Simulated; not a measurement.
# CH5AlCl2FN: two geometries relaxed, part 2 of 2

Aim: relax the geometries before and after the reaction (exchange4), and see whether they are two minima and how far apart in energy. Meant to form: Al1–N6, H5–F2; to break: Al1–F2, H5–N6. The start is a guess near the saddle point, from which both ends are pulled out.

RKS r2SCANh/def2-SVP. The steps go on from the part before.

## Step 4: A restrained relaxation towards end B

Springs on the bonds that form and break draw the guess towards this end; the thresholds are loose.

Input file input.yaml:

```yaml
crystal:
  periodic: [false, false, false]
  atoms:
    - { symbol: Al, position_ang: [-0.7522, -0.3685, -1.6007] }
    - { symbol: F, position_ang: [-0.9921, -1.9109, -0.1774] }
    - { symbol: Cl, position_ang: [0.3641, -1.1171, -3.1047] }
    - { symbol: Cl, position_ang: [-2.393, 0.7953, -1.4893] }
    - { symbol: H, position_ang: [-0.156, -1.1441, 0.2385] }
    - { symbol: "N", position_ang: [0.613, -0.0542, 0.1448] }
    - { symbol: C, position_ang: [0.4682, 0.8551, 1.2677] }
    - { symbol: H, position_ang: [1.5774, -0.3401, 0.03] }
    - { symbol: H, position_ang: [-0.5804, 1.1285, 1.3751] }
    - { symbol: H, position_ang: [1.0477, 1.7703, 1.1166] }
    - { symbol: H, position_ang: [0.8033, 0.3857, 2.1993] }
basis:
  gaussian: { orbitals: def2-SVP }
hamiltonian:
  xc: r2scanh
relax:
  f_tol: 0.15
  max_steps: 25
  restrain:
    - { distance: [0, 5], at: 1.92, k: 30.0 }
    - { distance: [4, 1], at: 0.88, k: 30.0 }
    - { distance: [0, 1], at: 3.08, k: 30.0 }
    - { distance: [4, 5], at: 2.32, k: 30.0 }
```

Command:

```console
dft run input.yaml --threads 4 --pin off --max-ram 5120MiB --backend cpu --events-out ev --progress --plain --runs-dir out
```

Log:

```text
Warning: RAYON_NUM_THREADS=4 ignored (pool sized by the plan → 4); use --threads N
The last accepted step is kept in <dir> (removed where the run ends without a failure and the disk answers)
Engine: dft, aarch64-unknown-linux-gnu
Functional definition: r2SCANh
  parameter a = 0.1
  parameter k0 = 0.174
  parameter k1 = 0.065
  parameter a1 = 4.9479
  exchange = (1 - a)*r2scan_x(k0 = k0, k1 = k1, a1 = a1) + a*exact_x
  correlation = r2scan_c
1252 factors; integrals over basis functions are off by at most 3.2e-4 eV
mean field evaluation 1: about -36946.9897 eV, gradient 5.5e1 eV
mean field evaluation 2: about -36937.6947 eV, gradient 8.3e1 eV
mean field evaluation 4: about -36953.4365 eV, gradient 4.7e0 eV
mean field evaluation 8: about -36953.4847 eV, gradient 4.5e-1 eV
mean field evaluation 16: about -36953.4851 eV, gradient 3.9e-5 eV
mean field -36953.48510849 eV, -1358.0155297652 hartree, gradient 3.9e-5 eV, S^2 0.000000; 0 other end points of the search recorded, 0 dependent functions left out
the calculation of the forces begins
reference -36953.48511921 eV, -1358.0155301590 hartree; 37, 37 occupied and 84, 84 virtual orbitals, 1252 factors
relax step   1: F+E_penalty+E_count = -36953.48510849 eV  Δ(F+E_penalty+E_count) = +0.000e0 eV  max|allowed force component| = 4.300e0 eV/Å  E_restraint = 31.66754551 eV  max|allowed force component, restraints' pulls added| = 2.900e1 eV/Å  Δτ_max = 0.0000 Å  (27 SCF iters, accepted)
  distance Al 0 - N 5 = 2.2382 Å
  distance H 4 - F 1 = 1.2083 Å
  distance Al 0 - F 1 = 2.1124 Å
  distance H 4 - N 5 = 1.3372 Å
these checks for a lower state are left out or cut short: starts, cluster_reference, orbital_swaps, neighbouring_geometries, increment
1252 factors; integrals over basis functions are off by at most 3.5e-4 eV
mean field -36952.85059419 eV, -1357.9922117948 hartree, gradient 1.2e-5 eV, S^2 0.000000; 0 other end points of the search recorded, 0 dependent functions left out
the calculation of the forces begins
reference -36952.85060470 eV, -1357.9922121810 hartree; 37, 37 occupied and 84, 84 virtual orbitals, 1252 factors
relax step   2: F+E_penalty+E_count = -36952.85059419 eV  Δ(F+E_penalty+E_count) = +6.345e-1 eV  max|allowed force component| = 4.019e0 eV/Å  E_restraint = 14.51784382 eV  max|allowed force component, restraints' pulls added| = 2.109e1 eV/Å  Δτ_max = 0.1949 Å  (34 SCF iters, accepted)
  distance Al 0 - N 5 = 2.1398 Å
  distance H 4 - F 1 = 1.0761 Å
  distance Al 0 - F 1 = 2.4283 Å
  distance H 4 - N 5 = 1.6444 Å
these checks for a lower state are left out or cut short: starts, cluster_reference, orbital_swaps, neighbouring_geometries, increment
1252 factors; integrals over basis functions are off by at most 3.4e-4 eV
mean field evaluation 32: about -36952.7722 eV, gradient 1.7e-5 eV
mean field -36952.77224161 eV, -1357.9893323906 hartree, gradient 1.7e-5 eV, S^2 0.000000; 0 other end points of the search recorded, 0 dependent functions left out
the calculation of the forces begins
reference -36952.77225204 eV, -1357.9893327740 hartree; 37, 37 occupied and 84, 84 virtual orbitals, 1252 factors
relax step   3: F+E_penalty+E_count = -36952.77224161 eV  Δ(F+E_penalty+E_count) = +7.835e-2 eV  max|allowed force component| = 3.584e0 eV/Å  E_restraint = 4.58070495 eV  max|allowed force component, restraints' pulls added| = 9.838e0 eV/Å  Δτ_max = 0.1947 Å  (33 SCF iters, accepted)
  distance Al 0 - N 5 = 2.0410 Å
  distance H 4 - F 1 = 0.9402 Å
  distance Al 0 - F 1 = 2.6926 Å
  distance H 4 - N 5 = 1.9498 Å
these checks for a lower state are left out or cut short: starts, cluster_reference, orbital_swaps, neighbouring_geometries, increment
1252 factors; integrals over basis functions are off by at most 3.3e-4 eV
mean field -36952.85309639 eV, -1357.9923037490 hartree, gradient 1.2e-5 eV, S^2 0.000000; 0 other end points of the search recorded, 0 dependent functions left out
the calculation of the forces begins
reference -36952.85310676 eV, -1357.9923041299 hartree; 37, 37 occupied and 84, 84 virtual orbitals, 1252 factors
relax step   4: F+E_penalty+E_count = -36952.85309639 eV  Δ(F+E_penalty+E_count) = -8.085e-2 eV  max|allowed force component| = 2.442e0 eV/Å  E_restraint = 0.27573386 eV  max|allowed force component, restraints' pulls added| = 4.400e0 eV/Å  Δτ_max = 0.1943 Å  (28 SCF iters, accepted)
  distance Al 0 - N 5 = 1.9058 Å
  distance H 4 - F 1 = 0.8834 Å
  distance Al 0 - F 1 = 2.9776 Å
  distance H 4 - N 5 = 2.2324 Å
these checks for a lower state are left out or cut short: starts, cluster_reference, orbital_swaps, neighbouring_geometries, increment
1252 factors; integrals over basis functions are off by at most 3.7e-4 eV
mean field -36953.21524604 eV, -1358.0056125029 hartree, gradient 7.4e-6 eV, S^2 0.000000; 0 other end points of the search recorded, 0 dependent functions left out
the calculation of the forces begins
reference -36953.21525629 eV, -1358.0056128796 hartree; 37, 37 occupied and 84, 84 virtual orbitals, 1252 factors
relax step   5: F+E_penalty+E_count = -36953.21524604 eV  Δ(F+E_penalty+E_count) = -3.621e-1 eV  max|allowed force component| = 1.581e0 eV/Å  E_restraint = 0.07391431 eV  max|allowed force component, restraints' pulls added| = 1.126e0 eV/Å  Δτ_max = 0.1967 Å  (28 SCF iters, accepted)
  distance Al 0 - N 5 = 1.8570 Å
  distance H 4 - F 1 = 0.9091 Å
  distance Al 0 - F 1 = 3.0715 Å
  distance H 4 - N 5 = 2.3139 Å
these checks for a lower state are left out or cut short: starts, cluster_reference, orbital_swaps, neighbouring_geometries, increment
1252 factors; integrals over basis functions are off by at most 3.6e-4 eV
mean field -36953.25380617 eV, -1358.0070295617 hartree, gradient 1.6e-5 eV, S^2 0.000000; 0 other end points of the search recorded, 0 dependent functions left out
the calculation of the forces begins
reference -36953.25381639 eV, -1358.0070299372 hartree; 37, 37 occupied and 84, 84 virtual orbitals, 1252 factors
relax step   6: F+E_penalty+E_count = -36953.25380617 eV  Δ(F+E_penalty+E_count) = -3.856e-2 eV  max|allowed force component| = 1.640e0 eV/Å  E_restraint = 0.10835914 eV  max|allowed force component, restraints' pulls added| = 2.040e0 eV/Å  Δτ_max = 0.1940 Å  (28 SCF iters, accepted)
  distance Al 0 - N 5 = 1.8607 Å
  distance H 4 - F 1 = 0.9408 Å
  distance Al 0 - F 1 = 3.0767 Å
  distance H 4 - N 5 = 2.3188 Å
these checks for a lower state are left out or cut short: starts, cluster_reference, orbital_swaps, neighbouring_geometries, increment
1252 factors; integrals over basis functions are off by at most 3.4e-4 eV
mean field -36953.22169015 eV, -1358.0058493198 hartree, gradient 1.3e-5 eV, S^2 0.000000; 0 other end points of the search recorded, 0 dependent functions left out
the calculation of the forces begins
reference -36953.22170037 eV, -1358.0058496952 hartree; 37, 37 occupied and 84, 84 virtual orbitals, 1252 factors
relax step   7: F+E_penalty+E_count = -36953.22169015 eV  Δ(F+E_penalty+E_count) = +3.212e-2 eV  max|allowed force component| = 1.648e0 eV/Å  E_restraint = 0.17681003 eV  max|allowed force component, restraints' pulls added| = 3.314e0 eV/Å  Δτ_max = 0.1945 Å  (28 SCF iters, rejected (line search))
  distance Al 0 - N 5 = 1.8651 Å
  distance H 4 - F 1 = 0.9721 Å
  distance Al 0 - F 1 = 3.0669 Å
  distance H 4 - N 5 = 2.3091 Å
these checks for a lower state are left out or cut short: starts, cluster_reference, orbital_swaps, neighbouring_geometries, increment
1252 factors; integrals over basis functions are off by at most 3.3e-4 eV
mean field evaluation 64: about -36953.2756 eV, gradient 1.1e-1 eV
mean field -36953.27566776 eV, -1358.0078329603 hartree, gradient 1.3e-5 eV, S^2 0.000000; 0 other end points of the search recorded, 0 dependent functions left out
the calculation of the forces begins
reference -36953.27567798 eV, -1358.0078333358 hartree; 37, 37 occupied and 84, 84 virtual orbitals, 1252 factors
relax step   8: F+E_penalty+E_count = -36953.27566776 eV  Δ(F+E_penalty+E_count) = -2.186e-2 eV  max|allowed force component| = 1.528e0 eV/Å  E_restraint = 0.06588375 eV  max|allowed force component, restraints' pulls added| = 1.220e-1 eV/Å  Δτ_max = 0.0971 Å  (28 SCF iters, accepted)
  distance Al 0 - N 5 = 1.8650 Å
  distance H 4 - F 1 = 0.9151 Å
  distance Al 0 - F 1 = 3.0709 Å
  distance H 4 - N 5 = 2.3129 Å
1252 factors; integrals over basis functions are off by at most 3.3e-4 eV
mean field -36953.27566776 eV, -1358.0078329603 hartree, gradient 1.3e-5 eV, S^2 0.000000; 1 other end points of the search recorded, 0 dependent functions left out
the calculation of the forces begins
reference -36953.27567798 eV, -1358.0078333358 hartree; 37, 37 occupied and 84, 84 virtual orbitals, 1252 factors
Total energy: -36953.27567798 eV, -1358.0078333358 hartree
Atom 0 at    -0.444478     0.020850    -1.522455 Å, force     1.035116    -0.167138     1.527968 eV/Å
Atom 1 at    -1.086581    -2.406868     0.245160 Å, force    -0.661845    -0.288476    -0.457890 eV/Å
Atom 2 at     0.320274    -0.954298    -3.200622 Å, force    -0.021448    -0.003226    -0.007500 eV/Å
Atom 3 at    -2.290753     0.989512    -1.533504 Å, force     0.026497    -0.011901     0.047804 eV/Å
Atom 4 at    -0.365686    -1.915162     0.520856 Å, force     0.835274     0.750417     0.227258 eV/Å
Atom 5 at     0.651915     0.091452    -0.015420 Å, force    -1.131567    -0.243523    -1.287553 eV/Å
Atom 6 at     0.448865     0.920541     1.163043 Å, force    -0.014551    -0.038460    -0.049515 eV/Å
Atom 7 at     1.623071    -0.189918    -0.126753 Å, force    -0.052769    -0.026536    -0.046832 eV/Å
Atom 8 at    -0.600960     1.242127     1.218845 Å, force     0.022459     0.009160     0.006437 eV/Å
Atom 9 at     1.072261     1.832087     1.159087 Å, force    -0.030984    -0.011598     0.004968 eV/Å
Atom 10 at     0.672072     0.369676     2.091664 Å, force    -0.006183     0.031282     0.034853 eV/Å
Dipole moment:     0.517684     0.294932     0.390141 e Å
```

Run time: 53 s. Hardware: 4 threads of Arm Neoverse N1, shared host; peak memory 0.34 GiB.

The steps of the relaxation:

| step | energy from step 1 (eV) | largest force component (eV/Å) |
| --- | --- | --- |
| 1 | 0.0000 | 4.3004 |
| 2 | 0.6345 | 4.0191 |
| 3 | 0.7129 | 3.5835 |
| 4 | 0.6320 | 2.4418 |
| 5 | 0.2699 | 1.5808 |
| 6 | 0.2313 | 1.6403 |
| 7x | 0.2634 | 1.6483 |
| 8 | 0.2094 | 1.5280 |

Step 1 is the start. 1 step was tried and not accepted (7; marked x where the table lists them). Energies and forces in the table leave out the springs, which the log lists apart; the run stops on the force with the springs' pull added.

After: Bond lengths: Al1–Cl3 2.086 Å, Al1–Cl4 2.085 Å, F2–H5 0.915 Å, Al1–N6 1.865 Å, N6–C7 1.455 Å, N6–H8 1.017 Å, C7–H9 1.099 Å, C7–H10 1.104 Å, C7–H11 1.103 Å. Angles: Cl3–Al1–Cl4 122.5°, Cl3–Al1–N6 116.9°, Cl4–Al1–N6 120.5°, Al1–N6–C7 126.4°, Al1–N6–H8 117.5°, C7–N6–H8 112.3°, N6–C7–H9 109.9°, N6–C7–H10 112.9°, N6–C7–H11 111.7°, H9–C7–H10 107.3°, H9–C7–H11 107.3°, H10–C7–H11 107.5°.

Pairs that crossed the distance rule for bonds on the way: came closer F2–H5; moved apart Al1–F2.

## Step 5: Relaxing end B

It starts where the restrained run ended.

Input file input.yaml:

```yaml
crystal:
  periodic: [false, false, false]
  atoms:
    - { symbol: Al, position_ang: [-0.444478, 0.02085, -1.522455] }
    - { symbol: F, position_ang: [-1.086581, -2.406868, 0.24516] }
    - { symbol: Cl, position_ang: [0.320274, -0.954298, -3.200622] }
    - { symbol: Cl, position_ang: [-2.290753, 0.989512, -1.533504] }
    - { symbol: H, position_ang: [-0.365686, -1.915162, 0.520856] }
    - { symbol: "N", position_ang: [0.651915, 0.091452, -0.01542] }
    - { symbol: C, position_ang: [0.448865, 0.920541, 1.163043] }
    - { symbol: H, position_ang: [1.623071, -0.189918, -0.126753] }
    - { symbol: H, position_ang: [-0.60096, 1.242127, 1.218845] }
    - { symbol: H, position_ang: [1.072261, 1.832087, 1.159087] }
    - { symbol: H, position_ang: [0.672072, 0.369676, 2.091664] }
basis:
  gaussian: { orbitals: def2-SVP }
hamiltonian:
  xc: r2scanh
relax:
  f_tol: 0.03
  max_steps: 50
```

Command:

```console
dft run input.yaml --threads 4 --pin off --max-ram 5120MiB --backend cpu --events-out ev --progress --plain --runs-dir out
```

Log, shortened:

```text
Warning: RAYON_NUM_THREADS=4 ignored (pool sized by the plan → 4); use --threads N
[...]
[... 1 set-up line as earlier in the session ...]
[...]
1249 factors; integrals over basis functions are off by at most 3.2e-4 eV
[...]
mean field -36953.27567734 eV, -1358.0078333123 hartree, gradient 1.4e-5 eV, S^2 0.000000; 0 other end points of the search recorded, 0 dependent functions left out
[...]
reference -36953.27568763 eV, -1358.0078336907 hartree; 37, 37 occupied and 84, 84 virtual orbitals, 1249 factors
relax step   1: F+E_penalty+E_count = -36953.27567734 eV  Δ(F+E_penalty+E_count) = +0.000e0 eV  max|allowed force component| = 1.528e0 eV/Å  Δτ_max = 0.0000 Å  (26 SCF iters, accepted)
[...]
relax step   5: F+E_penalty+E_count = -36954.14689600 eV  Δ(F+E_penalty+E_count) = -1.725e-1 eV  max|allowed force component| = 1.053e0 eV/Å  Δτ_max = 0.1945 Å  (28 SCF iters, accepted)
[...]
Atom 1 at    -1.451592    -2.045937    -0.806510 Å, force     0.000848     0.001191     0.001244 eV/Å
Atom 2 at     0.638756    -0.723833    -2.866061 Å, force    -0.000404     0.000773     0.002233 eV/Å
Atom 3 at    -2.020380     1.096238    -1.220305 Å, force     0.001896    -0.002931    -0.000405 eV/Å
Atom 4 at     0.284517    -1.204231     0.873375 Å, force     0.000939     0.000771     0.005958 eV/Å
Atom 5 at     0.469412    -0.376411     0.300756 Å, force     0.019944     0.013267    -0.008636 eV/Å
Atom 6 at     0.380447     0.850374     1.117806 Å, force    -0.022138    -0.009466     0.006576 eV/Å
Atom 7 at     1.418262    -0.495468    -0.062464 Å, force     0.000130    -0.009635    -0.002851 eV/Å
Atom 8 at    -0.645331     0.957881     1.485302 Å, force    -0.000270     0.011364     0.008304 eV/Å
Atom 9 at     0.600352     1.718400     0.486763 Å, force     0.000231    -0.007913    -0.003646 eV/Å
Atom 10 at     1.079730     0.821031     1.963444 Å, force     0.002831    -0.001019    -0.002736 eV/Å
Dipole moment:     0.799783     0.200828     1.114429 e Å
```

Wall time 1.8 min (4 threads of Arm Neoverse N1, shared host); peak memory 0.34 GiB.

Relaxation path:

| step | energy from step 1 (eV) | largest force component (eV/Å) |
| --- | --- | --- |
| 1 | 0.0000 | 1.5275 |
| 2 | -0.2277 | 0.7266 |
| 3 | -0.4480 | 0.5247 |
| 4 | -0.6987 | 0.7460 |
| 5 | -0.8712 | 1.0527 |
| 6 | -1.1279 | 1.5230 |
| 7 | -1.5007 | 1.7493 |
| 8 | -2.0093 | 1.5861 |
| 9 | -2.2525 | 3.4456 |
| 10 | -2.4838 | 1.6023 |
| 11 | -2.6041 | 0.8934 |
| 12 | -2.6274 | 1.3374 |
| 13 | -2.6853 | 0.2828 |
| 14 | -2.6929 | 0.1338 |
| 15 | -2.6986 | 0.0544 |
| 16 | -2.6999 | 0.0491 |
| 17 | -2.7002 | 0.0221 |

Step 1 is the start.

After: Bond lengths: Al1–F2 1.673 Å, Al1–Cl3 2.120 Å, Al1–Cl4 2.116 Å, Al1–N6 2.005 Å, H5–N6 1.023 Å, N6–C7 1.477 Å, N6–H8 1.023 Å, C7–H9 1.095 Å, C7–H10 1.095 Å, C7–H11 1.098 Å. Angles (14 of 18 angles, heavy atoms first): F2–Al1–Cl3 115.6°, F2–Al1–Cl4 115.9°, F2–Al1–N6 97.6°, Cl3–Al1–Cl4 117.3°, Cl3–Al1–N6 101.3°, Cl4–Al1–N6 104.9°, Al1–N6–C7 119.3°, Al1–N6–H5 103.8°, Al1–N6–H8 105.9°, H5–N6–C7 110.6°, C7–N6–H8 110.4°, N6–C7–H9 108.9°, N6–C7–H10 109.1°, N6–C7–H11 111.4°.

Pairs that crossed the distance rule for bonds on the way: came closer Al1–F2, H5–N6; moved apart F2–H5.

## Step 6: Results

What follows sums up all 2 parts.

| quantity | value |
| --- | --- |
| end A | 11 moves, 1.590 eV lower |
| end B | 16 moves, 2.700 eV lower |
| largest difference between the ends | 0.01 Å |
| end B relative to end A | -0.000 eV |

In words: Both starts fell into the same minimum (no atom differs by more than 0.01 Å), so from this start no second minimum was found and no band was run; another arrangement could still be one.
